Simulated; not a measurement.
# Ta2S3: a trial structure relaxed, part 2 of 4

Where does this trial cell of Ta2S3 go when cell and atoms are let free?

DFT PBE, scalar-relativistic, plane waves, PAW. Earlier steps stand in the parts before.

### Step 4. A loose first relaxation

input.yaml reads:

```yaml
crystal:
  lattice:
    - [4.13467641, 0.0, 0.0]
    - [0.0, 4.13467641, 0.0]
    - [0.0, 0.0, 7.50896469]
  atoms:
    - { symbol: Ta, position: [0.5, 0.5, 0.0], spin: 1.0 }
    - { symbol: Ta, position: [0.0, 0.0, 0.5], spin: 1.0 }
    - { symbol: S, position: [0.5, 0.0, 0.5] }
    - { symbol: S, position: [0.0, 0.5, 0.5] }
    - { symbol: S, position: [0.0, 0.0, 0.0] }
basis:
  ecutwfc: 420
kpoints:
  mp_grid: { grid: [4, 4, 2] }
hamiltonian:
  xc: pbe
scf:
  occupations: { method: gaussian, width: 0.1 }
  lower_state_search: "off"
output:
  forces: true
  stress: true
  eigenvalues: true
  populations: true
magnetization:
  spin_polarized: true
relax:
  adjacent_minimum: "off"
  f_tol: 0.04
  max_steps: 70
  cell: { stress_tol: 0.4 }
```

Command:

```bash
$ dft run input.yaml --threads 1 --pin off --max-ram 2560MiB --backend cpu --events-out ev --progress --plain --runs-dir out
```

Output:

```text
Warning: RAYON_NUM_THREADS=1 ignored (pool sized by the plan → 1); use --threads N
Engine: dft, aarch64-unknown-linux-gnu
Pseudopotentials: kind: paw
Pseudopotential: Ta, paw, valence charge 13, recommended cutoff 420 eV (normal), Ta.paw
Pseudopotential: S, paw, valence charge 6, recommended cutoff 420 eV (normal), S.paw
Functional definition: PBE
  parameter kappa = 0.804
  parameter beta = 0.06672455060314922
  exchange = pbe_x(kappa = kappa, mu = beta*pi^2/3)
  correlation = pbe_c(beta = beta)
Crystal: 5 atoms, lattice volume = 128.370 Å³
Basis set: ecut = 420 eV, 2505 PW (Γ), exchange–correlation on 60×60×108 points (8 copies of the dense FFT grid, shifted against one another)
Bands: 28, of which v1, the nominal top of the filled ones, is band 22 counted from 1 (21 counted from 0)
Symmetry: 16 space group operations
Space group: P4/mmm (ITA 123), of the structure as read, at distance tolerance 5.0e-5 Å
Magnetic group: BNS 123.339 (UNI 999), of the structure as read, at distance tolerance 5.0e-5 Å
k-points: 12 of 32
Non-local potential: Ta, projectors of the file, l = 0: 3, l = 1: 2, l = 2: 2, l = 3: 1
Non-local potential: S, projectors of the file, l = 0: 2, l = 1: 2, l = 2: 2
PAW form: soft (Blöchl's): semilocal exchange-correlation on the pseudo side does not see the compensation charge
PAW one-centre angular grid: Ta, 590 points (default); XC on 64 Gauss nodes
PAW one-centre angular grid: S, 110 points (default); XC on 64 Gauss nodes
Initial density: superposition of atomic densities (chi_scale 0.1, normalization cell, long waves kept (reshape's long-wave potential 0.13 eV rms))
Starting moments: Σ|m| = 2 μB on 2 of 5 sites
Initial wavefunctions: pseudopotential atomic-orbital guess
Functional: x = pbe(κ = 0.804, μ = 0.2195149727645171), c = pbe(β = 0.06672455060314922)
SCF iter   1: F=—  HF=-22564.546085 eV  |F-HF|=—  |Δ(HF+E_count)|=         —  Δρ=3.93e-2 (↑2.26e-2 ↓3.93e-2)  dr2=1.14e1  dr2_m=3.90e-1  M=1.339 μB ∫|m|=1.503 μB  β_m=0.30  ethr=3.10e-3  ⟨swp⟩=6.0  Hψ=6573  notcnv=0
automatic band count: the SCF goes on with 33 bands, as 28 were too few: the levels above may hold too much charge
preconditioner: auto → Kerker (q_TF=auto, 2.282 Å⁻¹)  [metal: Δε(μ)=0.021 eV  Ē_g=8.158 eV  σ=0.100 eV  W_gap=0.12  n_scr=28 (ndim 8)  ℏωp=17.3 eV  f_vac=0.000  D(μ)=7.10/eV (n_scr^D=66)]
spin=Collinear: Kerker preconditioning applied to the charge; magnetization (m = ρ↑ − ρ↓) channel mixes plain (no charge-response kernel on spin).
SCF iter   2: F=—  HF=-22563.657700 eV  |F-HF|=—  |Δ(HF+E_count)|=   8.88e-1  Δρ=2.65e-2 (↑1.99e-2 ↓2.65e-2)  dr2=3.37e0  dr2_m=2.62e-1  M=1.536 μB ∫|m|=1.668 μB  β_m=0.30  ethr=3.10e-3  ⟨swp⟩=2.7  Hψ=1235  notcnv=0  defer=51
SCF iter   3: F=—  HF=-22563.184820 eV  |F-HF|=—  |Δ(HF+E_count)|=   4.73e-1  Δρ=1.58e-2 (↑1.58e-2 ↓1.50e-2)  dr2=6.10e-1  dr2_m=1.84e-1  M=1.829 μB ∫|m|=1.913 μB  β_m=0.30  ethr=3.10e-3  ⟨swp⟩=2.3  Hψ=1126  notcnv=0  defer=52
SCF iter   4: F=—  HF=-22563.133729 eV  |F-HF|=—  |Δ(HF+E_count)|=   5.11e-2  Δρ=1.05e-2 (↑1.04e-2 ↓1.05e-2)  dr2=1.41e-1  dr2_m=1.11e-1  M=1.920 μB ∫|m|=2.019 μB  β_m=0.30  ethr=1.39e-3  ⟨swp⟩=2.0  Hψ=1141  notcnv=0  defer=82
SCF iter   5: F=—  HF=-22563.179077 eV  |F-HF|=—  |Δ(HF+E_count)|=   4.53e-2  Δρ=9.11e-3 (↑9.11e-3 ↓7.95e-3)  dr2=4.59e-2  dr2_m=7.91e-2  M=2.051 μB ∫|m|=2.197 μB  β_m=0.30  ethr=3.21e-4  ⟨swp⟩=2.3  Hψ=1090  notcnv=0  defer=83
SCF iter   6: F=—  HF=-22563.235975 eV  |F-HF|=—  |Δ(HF+E_count)|=   5.69e-2  Δρ=7.08e-3 (↑7.08e-3 ↓6.73e-3)  dr2=8.63e-3  dr2_m=5.41e-2  M=2.083 μB ∫|m|=2.311 μB  β_m=0.30  ethr=1.04e-4  ⟨swp⟩=2.1  Hψ=1091  notcnv=0  defer=83
SCF iter   7: F=—  HF=-22563.281228 eV  |F-HF|=—  |Δ(HF+E_count)|=   4.53e-2  Δρ=6.54e-3 (↑6.54e-3 ↓5.20e-3)  dr2=9.64e-3  dr2_m=3.94e-2  M=2.143 μB ∫|m|=2.429 μB  β_m=0.30  ethr=1.96e-5  ⟨swp⟩=2.1  Hψ=1231  notcnv=0  defer=83
SCF iter   8: F=—  HF=-22563.312462 eV  |F-HF|=—  |Δ(HF+E_count)|=   3.12e-2  Δρ=4.85e-3 (↑4.85e-3 ↓4.42e-3)  dr2=1.30e-3  dr2_m=2.49e-2  M=2.154 μB ∫|m|=2.498 μB  β_m=0.30  ethr=1.96e-5  ⟨swp⟩=2.2  Hψ=1082  notcnv=0  defer=83
SCF iter   9: F=—  HF=-22563.333720 eV  |F-HF|=—  |Δ(HF+E_count)|=   2.13e-2  Δρ=4.28e-3 (↑4.28e-3 ↓3.59e-3)  dr2=2.24e-3  dr2_m=1.80e-2  M=2.194 μB ∫|m|=2.583 μB  β_m=0.30  ethr=2.95e-6  ⟨swp⟩=2.0  Hψ=1250  notcnv=0  defer=84
Mixer restart at iter 9: flushing history
spin-set hold released at iteration 9 (site moments contracting): the magnetisation degrees of freedom join the quasi-Newton model from the next iteration; the mixer history was flushed
SCF iter  10: F=—  HF=-22563.349226 eV  |F-HF|=—  |Δ(HF+E_count)|=   1.55e-2  Δρ=4.03e-3 (↑4.03e-3 ↓2.95e-3)  dr2=4.91e-3  dr2_m=1.39e-2  M=2.237 μB ∫|m|=2.668 μB  β_m=0.65  ethr=2.95e-6  ⟨swp⟩=2.0  Hψ=1183  notcnv=0  defer=84
SCF iter  11: F=—  HF=-22563.374507 eV  |F-HF|=—  |Δ(HF+E_count)|=   2.53e-2  Δρ=2.81e-3 (↑2.81e-3 ↓2.70e-3)  dr2=5.55e-3  dr2_m=7.29e-3  M=2.356 μB ∫|m|=2.882 μB  β_m=0.82  ethr=2.95e-6  ⟨swp⟩=2.4  Hψ=1329  notcnv=0  defer=84
SCF iter  12: F=—  HF=-22563.389678 eV  |F-HF|=—  |Δ(HF+E_count)|=   1.52e-2  Δρ=3.29e-3 (↑3.29e-3 ↓2.73e-3)  dr2=1.22e-2  dr2_m=9.36e-3  M=2.509 μB ∫|m|=3.125 μB  β_m=0.66  ethr=2.95e-6  ⟨swp⟩=2.2  Hψ=1328  notcnv=0  defer=84
SCF iter  13: F=—  HF=-22563.409835 eV  |F-HF|=—  |Δ(HF+E_count)|=   2.02e-2  Δρ=3.15e-3 (↑3.15e-3 ↓1.12e-3)  dr2=2.67e-2  dr2_m=5.01e-3  M=2.571 μB ∫|m|=3.294 μB  β_m=0.96  ethr=2.95e-6  ⟨swp⟩=2.4  Hψ=1479  notcnv=0  defer=82
SCF iter  14: F=—  HF=-22563.412951 eV  |F-HF|=—  |Δ(HF+E_count)|=   3.12e-3  Δρ=1.28e-3 (↑1.28e-3 ↓1.17e-3)  dr2=1.78e-3  dr2_m=1.50e-3  M=2.518 μB ∫|m|=3.295 μB  β_m=0.98  ethr=2.95e-6  ⟨swp⟩=2.0  Hψ=1273  notcnv=0  defer=84
SCF iter  15: F=—  HF=-22563.416370 eV  |F-HF|=—  |Δ(HF+E_count)|=   3.42e-3  Δρ=5.86e-4 (↑1.92e-4 ↓5.86e-4)  dr2=1.07e-3  dr2_m=1.29e-4  M=2.476 μB ∫|m|=3.332 μB  β_m=0.99  ethr=2.95e-6  ⟨swp⟩=2.2  Hψ=1273  notcnv=0  defer=84
SCF iter  16: F=—  HF=-22563.416796 eV  |F-HF|=—  |Δ(HF+E_count)|=   4.26e-4  Δρ=3.27e-4 (↑3.27e-4 ↓2.97e-4)  dr2=8.14e-4  dr2_m=6.02e-5  M=2.464 μB ∫|m|=3.395 μB  β_m=0.99  ethr=2.44e-6  ⟨swp⟩=2.0  Hψ=1202  notcnv=0  defer=85
SCF iter  17: F=—  HF=-22563.416919 eV  |F-HF|=—  |Δ(HF+E_count)|=   1.23e-4  Δρ=1.90e-4 (↑1.90e-4 ↓1.53e-4)  dr2=3.67e-4  dr2_m=8.28e-6  M=2.460 μB ∫|m|=3.396 μB  β_m=0.99  ethr=1.85e-6  ⟨swp⟩=1.4  Hψ=737  notcnv=0  defer=85
SCF iter  18: F=—  HF=-22563.416911 eV  |F-HF|=—  |Δ(HF+E_count)|=   7.94e-6  Δρ=9.19e-5 (↑5.90e-5 ↓9.19e-5)  dr2=3.44e-5  dr2_m=4.34e-6  M=2.456 μB ∫|m|=3.386 μB  β_m=0.86  ethr=8.34e-7  ⟨swp⟩=2.0  Hψ=828  notcnv=0  defer=85
SCF iter  19: F=—  HF=-22563.416808 eV  |F-HF|=—  |Δ(HF+E_count)|=   1.03e-4  Δρ=5.85e-5 (↑3.62e-5 ↓5.85e-5)  dr2=4.79e-6  dr2_m=2.02e-6  M=2.456 μB ∫|m|=3.389 μB  β_m=0.93  ethr=7.82e-8  ⟨swp⟩=2.2  Hψ=960  notcnv=0  defer=87
SCF iter  20: F=—  HF=-22563.416812 eV  |F-HF|=—  |Δ(HF+E_count)|=   4.46e-6  Δρ=2.22e-5 (↑2.07e-5 ↓2.22e-5)  dr2=9.20e-7  dr2_m=3.75e-7  M=2.456 μB ∫|m|=3.392 μB  β_m=0.97  ethr=1.09e-8  ⟨swp⟩=2.0  Hψ=1228  notcnv=0  defer=87
SCF iter  21: F=—  HF=-22563.416813 eV  |F-HF|=—  |Δ(HF+E_count)|=   9.17e-7  Δρ=1.36e-5 (↑1.36e-5 ↓6.13e-6)  dr2=3.20e-7  dr2_m=6.33e-8  M=2.456 μB ∫|m|=3.390 μB  β_m=0.98  ethr=2.09e-9  ⟨swp⟩=2.0  Hψ=1192  notcnv=0  defer=87
SCF iter  22: F=-22563.416813 eV  HF=-22563.416813 eV  |F-HF|=5.87e-8  |Δ(HF+E_count)|=   1.32e-8  Δρ=2.40e-6 (↑2.40e-6 ↓1.52e-6)  dr2=6.97e-8  dr2_m=7.01e-10  M=2.456 μB ∫|m|=3.390 μB  ethr=2.27e-10  ⟨swp⟩=8.8  Hψ=3335  notcnv=0
SCF 1 converged in 22 iterations: F = -22563.416813 eV  dr2 = 6.97e-8
relax step   1: F+E_penalty+E_count = -22563.41681333 eV  Δ(F+E_penalty+E_count) = +0.000e0 eV  max|allowed force component| = 3.353e-30 eV/Å  Δτ_max = 0.0000 Å  P = +19.891 GPa  Ω = 128.370 Å³  (22 SCF iters, dr2 threshold 1.00e-7 eV, accepted)
[... from here on, the SCF cycles and remarks between the steps are left out ...]
relax step   2: F+E_penalty+E_count = -22565.18053247 eV  Δ(F+E_penalty+E_count) = -1.764e0 eV  max|allowed force component| = 3.617e-28 eV/Å  Δτ_max = 0.0000 Å  P = +6.989 GPa  Ω = 139.677 Å³  energy of the carried Pulay correction = -1.739e-3 eV  (14 SCF iters, dr2 threshold 5.00e-7 eV, accepted)
relax step   3: F+E_penalty+E_count = -22565.83534194 eV  Δ(F+E_penalty+E_count) = -6.548e-1 eV  max|allowed force component| = 3.488e-28 eV/Å  Δτ_max = 0.0000 Å  P = +0.807 GPa  Ω = 140.738 Å³  energy of the carried Pulay correction = -1.953e-3 eV  (11 SCF iters, dr2 threshold 5.00e-7 eV, accepted)
relax step   4: F+E_penalty+E_count = -22566.19033416 eV  Δ(F+E_penalty+E_count) = -3.550e-1 eV  max|allowed force component| = 3.134e-28 eV/Å  Δτ_max = 0.0000 Å  P = -1.492 GPa  Ω = 136.812 Å³  energy of the carried Pulay correction = -1.433e-3 eV  (13 SCF iters, dr2 threshold 5.00e-7 eV, accepted)
relax step   5: F+E_penalty+E_count = -22566.56669041 eV  Δ(F+E_penalty+E_count) = -3.764e-1 eV  max|allowed force component| = 8.362e-30 eV/Å  Δτ_max = 0.0000 Å  P = -2.898 GPa  Ω = 131.244 Å³  energy of the carried Pulay correction = -6.405e-4 eV  (13 SCF iters, dr2 threshold 5.00e-7 eV, accepted)
relax step   6: F+E_penalty+E_count = -22567.03694364 eV  Δ(F+E_penalty+E_count) = -4.703e-1 eV  max|allowed force component| = 5.080e-29 eV/Å  Δτ_max = 0.0000 Å  P = -3.566 GPa  Ω = 125.118 Å³  energy of the carried Pulay correction = +2.810e-4 eV  (14 SCF iters, dr2 threshold 5.00e-7 eV, accepted)
relax step   7: F+E_penalty+E_count = -22567.56629625 eV  Δ(F+E_penalty+E_count) = -5.294e-1 eV  max|allowed force component| = 5.916e-31 eV/Å  Δτ_max = 0.0000 Å  P = -3.517 GPa  Ω = 118.779 Å³  energy of the carried Pulay correction = +1.288e-3 eV  (10 SCF iters, dr2 threshold 5.00e-7 eV, accepted)
relax step   8: F+E_penalty+E_count = -22568.08343195 eV  Δ(F+E_penalty+E_count) = -5.171e-1 eV  max|allowed force component| = 1.479e-29 eV/Å  Δτ_max = 0.0000 Å  P = -2.555 GPa  Ω = 112.388 Å³  energy of the carried Pulay correction = +2.360e-3 eV  (7 SCF iters, dr2 threshold 5.00e-7 eV, accepted)
relax step   9: F+E_penalty+E_count = -22568.44050636 eV  Δ(F+E_penalty+E_count) = -3.571e-1 eV  max|allowed force component| = 1.507e-29 eV/Å  Δτ_max = 0.0000 Å  P = +0.691 GPa  Ω = 105.749 Å³  energy of the carried Pulay correction = +3.542e-3 eV  (7 SCF iters, dr2 threshold 5.00e-7 eV, accepted)
relax step  10: F+E_penalty+E_count = -22568.34219406 eV  Δ(F+E_penalty+E_count) = +9.831e-2 eV  max|allowed force component| = 2.146e-29 eV/Å  Δτ_max = 0.0000 Å  P = -0.778 GPa  Ω = 107.382 Å³  energy of the carried Pulay correction = +3.170e-3 eV  (10 SCF iters, dr2 threshold 5.00e-7 eV, rejected (line search))
relax step  11: F+E_penalty+E_count = -22568.50769705 eV  Δ(F+E_penalty+E_count) = -6.719e-2 eV  max|allowed force component| = 6.705e-31 eV/Å  Δτ_max = 0.0000 Å  P = -0.189 GPa  Ω = 105.991 Å³  energy of the carried Pulay correction = +3.472e-3 eV  (12 SCF iters, accepted)
relax step  12: F+E_penalty+E_count = -22568.50972794 eV  Δ(F+E_penalty+E_count) = -2.031e-3 eV  max|allowed force component| = 6.311e-31 eV/Å  Δτ_max = 0.0000 Å  P = -0.056 GPa  Ω = 105.808 Å³  energy of the carried Pulay correction = +3.503e-3 eV  (6 SCF iters, dr2 threshold 5.00e-7 eV, accepted)
relax step  13: F+E_penalty+E_count = -22568.51910748 eV  Δ(F+E_penalty+E_count) = -9.380e-3 eV  max|allowed force component| = 5.128e-30 eV/Å  Δτ_max = 0.0000 Å  P = +0.012 GPa  Ω = 105.808 Å³  stress off target by 9.98e-2 GPa  SCF on the basis re-selected at this cell (its energy is not comparable with the rows above)  (5 SCF iters)
basis re-selected at this cell: Δ(F+E_penalty+E_count) = -9.380e-3 eV, ΔP = +0.068 GPa vs the last step (what re-selecting the basis moved, of the pressure what is left beyond the Pulay correction that the steps carried, after the strain that the cell walked since its last selection, with what the two solves' SCF thresholds leave and, on support functions, any second-order correction that the steps lacked; it is no measure of the basis error at this ecutwfc). The dense FFT grid was sized anew with the basis: this SCF ran on 32×32×32 points, the steps before it on 30×30×54, so part of this shift can come from that change (see relax.cell in the input reference). This SCF's stress stands 9.98e-2 GPa from its target on what of the cell is left free (relax.cell.stress_tol is 4.00e-1 GPa) and its largest allowed force component is 5.13e-30 eV/Å (relax.f_tol is 4.00e-2 eV/Å): within both
SCF converged after 5 iterations
Magnetization: 3.2498 μB (23.6249 up, 20.3751 down)
Absolute magnetization: 3.5457 μB (∫|ρ↑−ρ↓|, with the PAW one-centre terms)
Spin contamination: 0.0888 ħ² per cell (⟨S²⟩ above its minimum at these occupations)
Per-site moments (μB) at R_I (Å): [(2.3424534579604823, 1.3782183869976778), (0.17162049203719906, 0.971616408380297), (-0.03424255768359762, 0.9774699367370092), (-0.034242557683597706, 0.9774699367370092), (-0.03435702023745009, 0.971616408380297)]
Free energy (F): -22568.519107 eV
Harris-Foulkes:  -22568.519107 eV  (|F-HF|=1.20e-9)
Internal energy: -22568.498770 eV  (E = F + TS)
E sigma→0 (E₀):  -22568.508939 eV
Entropy (-TS):   -0.020338 eV (-4.068 meV/atom)
Fermi energy:    10.430592 eV
--- Per-component energies (eV) ---
  E_band       = -403.014733
  E_kinetic    = 1050.966179
  E_local      = -2139.109608  (includes V_loc(G=0)·N_el)
  E_nonlocal   = 113.032395
  E_hartree    = 739.099275
  E_xc         = -725.359149
  E_vxc        = -666.666493  (∫ρ·V_xc dr)
  E_paw        = -18593.379616  (= ΣΔE_a)
  E_vpaw       = -239.436280  (= ΣTr[D̂ρ^β])
  E_aug_tail   = 0.000293  (compensation charges beyond the density's cutoff)
  E_ewald      = -3013.748539
  E_smearing   = -0.020338  (= −TS)
  E_closure    = 0.000000  (closes the sum)
  Σ components = -22568.519107   (vs F -22568.519107, Δ=0.00e0)
--- Forces (eV/Å), atoms counted from 1 ---
  atom   1  Ta    -0.00000000     0.00000000     0.00000000
  atom   2  Ta     0.00000000     0.00000000     0.00000000
  atom   3  S      0.00000000     0.00000000     0.00000000
  atom   4  S      0.00000000    -0.00000000     0.00000000
  atom   5  S     -0.00000000     0.00000000     0.00000000
  max |Σ_I F_I| component: 6.11e-30 eV/Å
--- Stress (GPa, compression-positive) ---
        0.067559       0.000000       0.000000
        0.000000       0.067559       0.000000
        0.000000       0.000000      -0.099826
  P = ⅓ Tr σ = 0.0118 GPa (0.118 kbar)
--- Band table (eV; the first three rows and the last of 24) ---
  k-point 0 ↑: bands = ["-59.1725", "-58.6849", "-25.7783", "-25.7783", "-25.7277", "-25.2958", "-25.2958", "-25.2793", "-4.4487", "-2.8198", "-2.7682", "5.3653", "5.3653", "5.4197", "8.0235", "8.0556", "8.0556", "8.5978", "8.6305", "8.6305", "8.6626", "8.7892", "8.7892", "8.8379", "9.2254", "9.2373", "10.4703", "10.4734", "10.4734", "12.1722", "12.2280", "14.8775", "17.4968"]
[... 3 lines left out ...]
--- Relaxed structure (12 steps of the walk, 11 accepted, 1 SCFs on fresh bases) ---
  F+E_penalty+E_count = -22568.51910748 eV   max|allowed force component| = 5.128e-30 eV/Å   (the final SCF, on the basis selected at the relaxed cell)
  cell:  # Å, volume = 105.8083 Å³
    - [4.7392481781188325, 1.026063716251284e-33, 0.0]
    - [1.3417756289439868e-33, 4.7392481781188325, 0.0]
    - [0.0, 0.0, 4.710867434571137]
  atoms:
    - { symbol: Ta, position: [0.5, 0.5, 0.0] }
    - { symbol: Ta, position: [7.16057178503676e-35, -3.841480709323695e-36, 0.5] }
    - { symbol: S, position: [0.5, -5.277202851277863e-36, 0.5] }
    - { symbol: S, position: [-4.926076389610431e-35, 0.5, 0.5] }
    - { symbol: S, position: [-8.231862159136678e-35, 1.0734652799189172e-35, 0.0] }
--- Löwdin populations: 5 sites ---
  site symbol       q [e]    m [muB]
     0     Ta     12.3219     3.0559
     1     Ta     12.5226     0.3238
     2      S      6.2864    -0.0693
     3      S      6.2864    -0.0693
     4      S      6.3113    -0.0727
  spilling = 0.006171 (of n_electrons = 44.000000)
```

Run time: 93 s. Hardware: 1 thread of Arm Neoverse V2, shared host; peak memory 0.42 GiB.

Step by step:

| step | energy from step 1 (eV/cell) | largest force component (eV/Å) | pressure (GPa) | volume (Å³) |
| --- | --- | --- | --- | --- |
| 1 | 0.0000 | 0.0000 | 19.89 | 128.37 |
| 2 | -1.7637 | 0.0000 | 6.99 | 139.68 |
| 3 | -2.4185 | 0.0000 | 0.81 | 140.74 |
| 4 | -2.7735 | 0.0000 | -1.49 | 136.81 |
| 5 | -3.1499 | 0.0000 | -2.90 | 131.24 |
| 6 | -3.6201 | 0.0000 | -3.57 | 125.12 |
| 7 | -4.1495 | 0.0000 | -3.52 | 118.78 |
| 8 | -4.6666 | 0.0000 | -2.56 | 112.39 |
| 9 | -5.0237 | 0.0000 | 0.69 | 105.75 |
| 10 | -4.9254 | 0.0000 | -0.78 | 107.38 |
| 11 | -5.0909 | 0.0000 | -0.19 | 105.99 |
| 12 | -5.0929 | 0.0000 | -0.06 | 105.81 |
| 13 | -5.1023 | 0.0000 | 0.01 | 105.81 |

Step 1 is the start. Step 13 repeats the geometry before it on a plane-wave basis chosen anew for that cell, so its energy need not be comparable with the rows above. Step 10 was tried and not accepted.

|  | before | after | change |
| --- | --- | --- | --- |
| a (Å) | 4.135 | 4.739 | +14.6 % |
| b (Å) | 4.135 | 4.739 | +14.6 % |
| c (Å) | 7.509 | 4.711 | -37.3 % |
| volume (Å³/atom) | 25.67 | 21.16 | -17.6 % |
| shortest distance (Å) | 2.067 | 2.355 | +13.9 % |
| space group (0.01 Å) | P4/mmm | P4/mmm | same |

The run keeps the 16 symmetry operations of the start, so it could not have lowered the symmetry.

Per atom:

```
atom  moment in the atom's sphere (μB)  Löwdin electrons
 Ta1                              2.34             12.32
 Ta2                              0.17             12.52
  S3                             -0.03              6.29
  S4                             -0.03              6.29
  S5                             -0.03              6.31
```

The Löwdin counts miss 0.27 of the 44 electrons, which the atomic orbitals do not span, so they are no charges.

(Continued in part 3 of 4.)
